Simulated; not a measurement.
**Sc2C under changes of volume**

One of the cells (22.626 Å³/atom); the others are scaled copies at fixed shape and fractional positions:

```
Sc C
1.0
     3.25931    0.00000    0.00000
    -1.62965    2.82264    0.00000
     0.00000    0.00000    7.37830
Sc C
2 1
Direct
  0.00000 0.00000 0.73397
  0.00000 0.00000 0.26603
  0.00000 0.00000 0.00000
```

The cell was built by a generator and needn't be a form met in nature.

```yaml
Program: an electronic-structure code
Functional: PBE
Potentials_or_basis: all-electron LAPW, scalar-relativistic
Cutoff: 354 eV (chosen from the basis error)
Basis_error_allowed: 0.001 eV/atom
k_mesh: 9 × 9 × 4
Occupations: fermi-dirac, width 0.05 eV
Spin: no spin polarisation
```

| volume (Å³/atom) | energy over the lowest point (meV/atom) | pressure (GPa) | largest force (eV/Å) |
| --- | --- | --- | --- |
| 21.269 | 91.82 | 10.0 | 2.900 |
| 21.721 | 65.96 | 8.3 | 2.603 |
| 22.174 | ? | ? | ? |
| 22.626 | 27.92 | 5.3 | 2.057 |
| 23.079 | 15.04 | 3.9 | 1.805 |
| 23.531 | 5.83 | 2.7 | 1.567 |
| 23.984 | 0.00 | 1.5 | 1.341 |

Q: What does the run at 22.174 Å³/atom give?

A: Energy over the lowest point 44.78 meV/atom; pressure 6.7 GPa; largest force 2.323 eV/Å.

Worked out: A Birch-Murnaghan fit of order 3 (a polynomial in V^(-2/3)) to the other rows has its minimum at 24.64 Å³/atom, just outside them, with B0 = V·E''(V) = 53 GPa and B' = 3.4 at fixed shape and positions, which overstates the stiffness. It gives 44.76 meV/atom at 22.174 Å³/atom, against the run's 44.78, and -dE/dV = 6.7 GPa, against 6.7.

Energies are extrapolated to zero smearing.

Time and hardware: 6 timed runs behind this (PBE single point; inputs of 3 atoms) needed 12 s of wall time each, on 2 threads of Arm Neoverse V1. Launch command: `dft run input.yaml --threads 2 --pin off --max-ram 6144MiB --backend cpu --events-out ev --progress --plain --runs-dir out`. The hosts were shared, and the program was a development build.
